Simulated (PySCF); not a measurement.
# TbH6O6 (-3): ligand-field states, part 2 of 2

PySCF 2.14.0. Atoms count from 0.

## (5) Ligand-field states: state-averaged CASSCF (axial bond length × 1.05) in water

What the job is given:

```
{"job": {"kind": "lf", "basis": {"metal": "x2c-TZVPall", "ligand": "x2c-SVPall"}, "nevpt": false, "solvent": "water", "roots": {"7": 7, "5": 140, "3": 113, "1": 123}, "reuse": true}, "charge": -3, "metal": "Tb", "open_shell": "f8"}
Tb     0.000000     0.000000     0.000000
O      0.000000     0.000000     2.407700
H      0.800000     0.000000     2.947700
O      0.000000     0.000000    -2.407700
H     -0.800000     0.000000    -2.947700
O      2.293000     0.000000     0.000000
H      2.833000     0.800000     0.000000
O     -2.293000     0.000000     0.000000
H     -2.833000    -0.800000     0.000000
O      0.000000     2.293000     0.000000
H      0.000000     2.833000     0.800000
O     -0.000000    -2.293000     0.000000
H     -0.000000    -2.833000    -0.800000
```

Level: state-averaged CASSCF of the metal f shell, state-interaction spin-orbit coupling.

Output:

```text
basis functions 218, electrons 122, active (8e, 7o)
start from the orbitals of the previous structure
stage 1: DIIS on the effective Fock matrix, level shift 0.30
cycle   1  E = -12156.3702303056  dE = -1.216e+04  max|g| = 1.609e+01
cycle   2  E = -12157.7776975765  dE = -1.407e+00  max|g| = 4.182e-01
cycle   3  E = -12157.7991085506  dE = -2.141e-02  max|g| = 2.068e-01
cycle   4  E = -12157.7501176089  dE =  4.899e-02  max|g| = 3.406e-01
cycle   5  E = -12157.8161553957  dE = -6.604e-02  max|g| = 2.107e-01
cycle   6  E = -12157.8268140001  dE = -1.066e-02  max|g| = 1.981e-01
cycle   7  E = -12157.8366667814  dE = -9.853e-03  max|g| = 1.555e-01
cycle   8  E = -12157.8475368562  dE = -1.087e-02  max|g| = 1.159e-01
cycle   9  E = -12157.8336709441  dE =  1.387e-02  max|g| = 1.652e-01
cycle  10  E = -12157.7224809686  dE =  1.112e-01  max|g| = 3.444e-01
cycle  11  E = -12156.9302591037  dE =  7.922e-01  max|g| = 1.130e+00
cycle  12  E = -12155.5621296504  dE =  1.368e+00  max|g| = 1.421e+00
cycle  13  E = -12152.6324127699  dE =  2.930e+00  max|g| = 2.409e+00
cycle  14  E = -12148.7075278298  dE =  3.925e+00  max|g| = 3.086e+00
cycle  15  E = -12146.2876706706  dE =  2.420e+00  max|g| = 2.456e+00
stage 2: quasi-Newton rotations from the point of smallest gradient
cycle  17  E = -12157.8593150833  dE = -1.178e-02  max|g| = 1.717e-02
cycle  18  E = -12157.8596049603  dE = -2.899e-04  max|g| = 8.620e-03
cycle  19  E = -12157.8596283547  dE = -2.339e-05  max|g| = 3.754e-03
cycle  20  E = -12157.8596367446  dE = -8.390e-06  max|g| = 2.630e-04
cycle  21  E = -12157.8596369694  dE = -2.248e-07  max|g| = 1.658e-04
cycle  22  E = -12157.8596370380  dE = -6.855e-08  max|g| = 6.884e-05
cycle  23  E = -12157.8596370423  dE = -4.255e-09  max|g| = 1.185e-05
cycle  24  E = -12157.8596370428  dE = -5.457e-10  max|g| = 3.552e-06
converged average energy = -12157.8596370428

 mult deg   label        CASSCF/cm-1   NEVPT2/cm-1
   7   1   7Ag                 0.0
   7   1   7Ag               243.8
   7   1   7Ag               434.7
   7   1   7Ag               460.8
   7   1   7Ag               858.6
   7   1   7Ag              1150.0
   7   1   7Ag              1274.6
   5   1   5Ag             25623.5
   5   1   5Ag             25648.4
   5   1   5Ag             25700.5
   5   1   5Ag             25762.3
   5   1   5Ag             25789.1
   5   1   5Ag             28911.1
   5   1   5Ag             28934.9
   5   1   5Ag             28946.7
   5   1   5Ag             28958.9
   5   1   5Ag             28990.2
   5   1   5Ag             29015.9
   5   1   5Ag             29270.8
   5   1   5Ag             29275.2
   5   1   5Ag             29288.8
   5   1   5Ag             29515.0
   5   1   5Ag             29545.0
   5   1   5Ag             29558.2
   5   1   5Ag             29647.3
   5   1   5Ag             29660.0
   5   1   5Ag             29707.2
   5   1   5Ag             29719.8
   5   1   5Ag             29737.8
   5   1   5Ag             30471.6
   5   1   5Ag             30500.9
   5   1   5Ag             30565.8
   5   1   5Ag             30706.8
   5   1   5Ag             30722.6
   5   1   5Ag             30726.1
   5   1   5Ag             30743.2
   5   1   5Ag             30826.8
   5   1   5Ag             30842.6
   5   1   5Ag             34999.9
   5   1   5Ag             35031.8
   5   1   5Ag             35046.6
   5   1   5Ag             35125.7
   5   1   5Ag             35135.5
   5   1   5Ag             35457.3
   5   1   5Ag             35484.4
   5   1   5Ag             35524.1
   5   1   5Ag             35719.6
   5   1   5Ag             35734.3
   5   1   5Ag             35755.3
   5   1   5Ag             40105.1
   5   1   5Ag             40128.3
   5   1   5Ag             40141.9
   5   1   5Ag             40160.8
   5   1   5Ag             40200.7
   5   1   5Ag             40204.4
   5   1   5Ag             40207.8
   5   1   5Ag             40229.7
   5   1   5Ag             40266.4
   5   1   5Ag             40312.8
   5   1   5Ag             40331.9

spin-orbit levels / cm-1
      0.00  x1  7Ag 0.44 7Ag 0.37 7Ag 0.08
      1.93  x1  7Ag 0.45 7Ag 0.36 7Ag 0.09
    135.69  x1  7Ag 0.33 7Ag 0.28 7Ag 0.11
    141.91  x1  7Ag 0.32 7Ag 0.30 7Ag 0.11
    148.37  x1  7Ag 0.35 7Ag 0.20 7Ag 0.14
    211.38  x1  7Ag 0.32 7Ag 0.22 7Ag 0.11
    247.02  x1  7Ag 0.34 7Ag 0.21 7Ag 0.16
    387.90  x1  7Ag 0.26 7Ag 0.21 7Ag 0.17
    415.15  x1  7Ag 0.26 7Ag 0.18 7Ag 0.15
    449.40  x1  7Ag 0.31 7Ag 0.18 7Ag 0.15
    468.63  x1  7Ag 0.30 7Ag 0.21 7Ag 0.15
    691.74  x1  7Ag 0.33 7Ag 0.28 7Ag 0.16
    699.06  x1  7Ag 0.32 7Ag 0.30 7Ag 0.14
   2129.85  x1  7Ag 0.31 7Ag 0.26 7Ag 0.21
   2151.29  x1  7Ag 0.27 7Ag 0.24 7Ag 0.20
   2168.84  x1  7Ag 0.25 7Ag 0.22 7Ag 0.20
   2309.84  x1  7Ag 0.36 7Ag 0.30 7Ag 0.09
   2401.61  x1  7Ag 0.19 7Ag 0.18 7Ag 0.17
   2419.88  x1  7Ag 0.27 7Ag 0.19 7Ag 0.14
   2447.53  x1  7Ag 0.21 7Ag 0.20 7Ag 0.15
   2466.96  x1  7Ag 0.21 7Ag 0.20 7Ag 0.20
   2514.10  x1  7Ag 0.19 7Ag 0.19 7Ag 0.16
   2547.68  x1  7Ag 0.23 7Ag 0.21 7Ag 0.15
   2562.69  x1  7Ag 0.23 7Ag 0.22 7Ag 0.17
   3488.41  x1  7Ag 0.47 7Ag 0.16 7Ag 0.12
   3518.20  x1  7Ag 0.24 7Ag 0.21 7Ag 0.17
   3527.89  x1  7Ag 0.28 7Ag 0.20 7Ag 0.18
   3579.65  x1  7Ag 0.34 7Ag 0.29 7Ag 0.11
   3593.41  x1  7Ag 0.29 7Ag 0.15 7Ag 0.15
   3641.59  x1  7Ag 0.28 7Ag 0.18 7Ag 0.14
```

Wall time 57 s (1 thread of Intel Xeon Platinum 8259CL at 2.50GHz, shared host); peak memory 0.92 GiB.

Warnings kept with the result: spin Hamiltonian not valid, low-lying orbital states.

In short:

| quantity | value |
| --- | --- |
| spin-orbit constant ζ | 1729 cm⁻¹ |

Powder susceptibility:

| T (K) | χT (cm³ K/mol) | μ(eff) |
| --- | --- | --- |
| 2 | 7.988 | 7.99 |
| 20 | 9.604 | 8.76 |
| 100 | 10.812 | 9.30 |
| 300 | 11.468 | 9.58 |

## (6) Ligand-field states: state-averaged CASSCF (axial bond length × 1.1) in water

Settings changed since step 5:

```diff
@@ -2,6 +2,6 @@
 Tb     0.000000     0.000000     0.000000
-O      0.000000     0.000000     2.407700
-H      0.800000     0.000000     2.947700
-O      0.000000     0.000000    -2.407700
-H     -0.800000     0.000000    -2.947700
+O      0.000000     0.000000     2.522300
+H      0.800000     0.000000     3.062300
+O      0.000000     0.000000    -2.522300
+H     -0.800000     0.000000    -3.062300
 O      2.293000     0.000000     0.000000
```

Method: state-averaged CASSCF of the metal f shell, state-interaction spin-orbit coupling.

Output:

```text
basis functions 218, electrons 122, active (8e, 7o)
start from the orbitals of the previous structure
stage 1: DIIS on the effective Fock matrix, level shift 0.30
cycle   1  E = -12157.6333476843  dE = -1.216e+04  max|g| = 8.197e+00
cycle   2  E = -12157.8401610626  dE = -2.068e-01  max|g| = 1.636e-01
cycle   3  E = -12157.8249759991  dE =  1.519e-02  max|g| = 1.374e-01
cycle   4  E = -12157.7893837331  dE =  3.559e-02  max|g| = 2.685e-01
cycle   5  E = -12157.7761709808  dE =  1.321e-02  max|g| = 3.103e-01
cycle   6  E = -12157.7754542728  dE =  7.167e-04  max|g| = 3.048e-01
cycle   7  E = -12157.7764487843  dE = -9.945e-04  max|g| = 3.114e-01
cycle   8  E = -12157.7737342707  dE =  2.715e-03  max|g| = 3.192e-01
cycle   9  E = -12157.7270638571  dE =  4.667e-02  max|g| = 3.282e-01
cycle  10  E = -12157.4822996645  dE =  2.448e-01  max|g| = 5.954e-01
cycle  11  E = -12156.4498735866  dE =  1.032e+00  max|g| = 1.124e+00
cycle  12  E = -12154.6311773066  dE =  1.819e+00  max|g| = 1.793e+00
cycle  13  E = -12152.7350574475  dE =  1.896e+00  max|g| = 1.827e+00
cycle  14  E = -12150.1161379990  dE =  2.619e+00  max|g| = 2.179e+00
cycle  15  E = -12149.3292355023  dE =  7.869e-01  max|g| = 2.340e+00
stage 2: quasi-Newton rotations from the point of smallest gradient
cycle  17  E = -12157.8498479062  dE = -2.487e-02  max|g| = 5.934e-02
cycle  18  E = -12157.8514067241  dE = -1.559e-03  max|g| = 5.398e-02
cycle  19  E = -12157.8529696985  dE = -1.563e-03  max|g| = 2.147e-03
cycle  20  E = -12157.8529810465  dE = -1.135e-05  max|g| = 1.087e-03
cycle  21  E = -12157.8529831668  dE = -2.120e-06  max|g| = 2.780e-04
cycle  22  E = -12157.8529833404  dE = -1.736e-07  max|g| = 7.574e-05
cycle  23  E = -12157.8529833568  dE = -1.647e-08  max|g| = 1.777e-05
cycle  24  E = -12157.8529833584  dE = -1.535e-09  max|g| = 7.267e-06
converged average energy = -12157.8529833584

 mult deg   label        CASSCF/cm-1   NEVPT2/cm-1
   7   1   7Ag                 0.0
   7   1   7Ag               190.7
   7   1   7Ag               362.8
   7   1   7Ag               436.3
   7   1   7Ag               647.3
   7   1   7Ag              1213.0
   7   1   7Ag              1362.5
   5   1   5Ag             25554.6
   5   1   5Ag             25605.0
   5   1   5Ag             25655.5
   5   1   5Ag             25793.5
   5   1   5Ag             25822.4
   5   1   5Ag             28904.7
   5   1   5Ag             28917.5
   5   1   5Ag             28937.0
   5   1   5Ag             28941.2
   5   1   5Ag             29016.8
   5   1   5Ag             29043.1
   5   1   5Ag             29253.5
   5   1   5Ag             29258.8
   5   1   5Ag             29277.2
   5   1   5Ag             29468.8
   5   1   5Ag             29516.6
   5   1   5Ag             29537.2
   5   1   5Ag             29609.0
   5   1   5Ag             29628.5
   5   1   5Ag             29666.5
   5   1   5Ag             29684.7
   5   1   5Ag             29705.8
   5   1   5Ag             30432.3
   5   1   5Ag             30478.1
   5   1   5Ag             30547.9
   5   1   5Ag             30635.5
   5   1   5Ag             30685.6
   5   1   5Ag             30691.3
   5   1   5Ag             30708.2
   5   1   5Ag             30874.0
   5   1   5Ag             30889.4
   5   1   5Ag             34983.7
   5   1   5Ag             35027.0
   5   1   5Ag             35045.9
   5   1   5Ag             35113.5
   5   1   5Ag             35131.5
   5   1   5Ag             35420.4
   5   1   5Ag             35460.1
   5   1   5Ag             35509.5
   5   1   5Ag             35671.8
   5   1   5Ag             35699.9
   5   1   5Ag             35718.7
   5   1   5Ag             40065.8
   5   1   5Ag             40081.0
   5   1   5Ag             40112.5
   5   1   5Ag             40147.2
   5   1   5Ag             40150.9
   5   1   5Ag             40182.9
   5   1   5Ag             40207.4
   5   1   5Ag             40221.5
   5   1   5Ag             40234.9
   5   1   5Ag             40314.5
   5   1   5Ag             40324.0

spin-orbit levels / cm-1
      0.00  x1  7Ag 0.46 7Ag 0.35 7Ag 0.10
      0.28  x1  7Ag 0.46 7Ag 0.35 7Ag 0.10
    130.43  x1  7Ag 0.33 7Ag 0.29 7Ag 0.14
    141.53  x1  7Ag 0.39 7Ag 0.28 7Ag 0.15
    182.04  x1  7Ag 0.34 7Ag 0.20 7Ag 0.18
    247.64  x1  7Ag 0.22 7Ag 0.19 7Ag 0.19
    308.28  x1  7Ag 0.23 7Ag 0.22 7Ag 0.20
    338.77  x1  7Ag 0.32 7Ag 0.22 7Ag 0.13
    384.04  x1  7Ag 0.31 7Ag 0.15 7Ag 0.14
    415.09  x1  7Ag 0.32 7Ag 0.16 7Ag 0.13
    449.15  x1  7Ag 0.27 7Ag 0.19 7Ag 0.14
    863.58  x1  7Ag 0.35 7Ag 0.35 7Ag 0.11
    868.83  x1  7Ag 0.36 7Ag 0.35 7Ag 0.11
   2130.10  x1  7Ag 0.31 7Ag 0.29 7Ag 0.19
   2147.54  x1  7Ag 0.25 7Ag 0.25 7Ag 0.21
   2178.20  x1  7Ag 0.24 7Ag 0.22 7Ag 0.20
   2267.82  x1  7Ag 0.33 7Ag 0.31 7Ag 0.08
   2401.71  x1  7Ag 0.32 7Ag 0.24 7Ag 0.14
   2419.84  x1  7Ag 0.24 7Ag 0.22 7Ag 0.17
   2468.84  x1  7Ag 0.26 7Ag 0.22 7Ag 0.19
   2523.45  x1  7Ag 0.27 7Ag 0.20 7Ag 0.16
   2576.44  x1  7Ag 0.21 7Ag 0.19 7Ag 0.18
   2607.13  x1  7Ag 0.29 7Ag 0.21 7Ag 0.13
   2637.96  x1  7Ag 0.32 7Ag 0.25 7Ag 0.16
   3515.83  x1  7Ag 0.41 7Ag 0.20 7Ag 0.20
   3537.73  x1  7Ag 0.23 7Ag 0.21 7Ag 0.18
   3547.47  x1  7Ag 0.28 7Ag 0.22 7Ag 0.20
   3592.75  x1  7Ag 0.32 7Ag 0.32 7Ag 0.10
   3687.58  x1  7Ag 0.29 7Ag 0.20 7Ag 0.17
   3724.99  x1  7Ag 0.19 7Ag 0.19 7Ag 0.16
```

Run time: 53 s. Hardware: 1 thread of Intel Xeon Platinum 8259CL at 2.50GHz, shared host; peak memory 0.91 GiB.

Warnings kept with the result: spin Hamiltonian not valid, low-lying orbital states.

From this job:

| quantity | value |
| --- | --- |
| spin-orbit constant ζ | 1730 cm⁻¹ |

Powder susceptibility:

| T (K) | χT (cm³ K/mol) | μ(eff) |
| --- | --- | --- |
| 2 | 9.511 | 8.72 |
| 20 | 9.847 | 8.87 |
| 100 | 10.859 | 9.32 |
| 300 | 11.502 | 9.59 |

## (7) The runs side by side

From the CASSCF states (cm⁻¹; the spread is that of the fitted one-electron ligand-field levels):

| step | setting | ground state | next state | orbital spread | ζ | μ(eff), 300 K |
| --- | --- | --- | --- | --- | --- | --- |
| 2 | as given | 7Ag | 7Ag at 280 | 1036 | 1728 | 9.56 |
| 3 | axial bond length × 0.9 | 7Ag | 7Ag at 306 | 1897 | 1724 | 9.52 |
| 4 | axial bond length × 0.95 | 7Ag | 7Ag at 296 | 1380 | 1726 | 9.54 |
| 5 | axial bond length × 1.05 | 7Ag | 7Ag at 244 | 1107 | 1729 | 9.58 |
| 6 | axial bond length × 1.1 | 7Ag | 7Ag at 191 | 1202 | 1730 | 9.59 |

## (8) Summary of results

The summary covers parts 1 to 2.

```
                                                                 quantity       value
           spin-orbit constant ζ (step 2, state-averaged CASSCF in water)   1728 cm⁻¹
        ground multiplicity, μ(eff) at 300 K (step 2, 6 donors at 2.29 Å)  7, 9.56 μB
ground multiplicity, μ(eff) at 300 K (step 3, 6 donors at 2.06 to 2.29 Å)  7, 9.52 μB
ground multiplicity, μ(eff) at 300 K (step 4, 6 donors at 2.18 to 2.29 Å)  7, 9.54 μB
ground multiplicity, μ(eff) at 300 K (step 5, 6 donors at 2.29 to 2.41 Å)  7, 9.58 μB
ground multiplicity, μ(eff) at 300 K (step 6, 6 donors at 2.29 to 2.52 Å)  7, 9.59 μB
```

In step 2, χT goes from 5.13 at 2 K to 11.42 cm³ K/mol at 300 K, as higher levels fill or mix in. The spread of the ligand-field levels runs from 1036 cm⁻¹ (as given) to 1897 cm⁻¹ (axial bond length × 0.9); μ(eff) at 300 K: 9.52 to 9.59 μB.
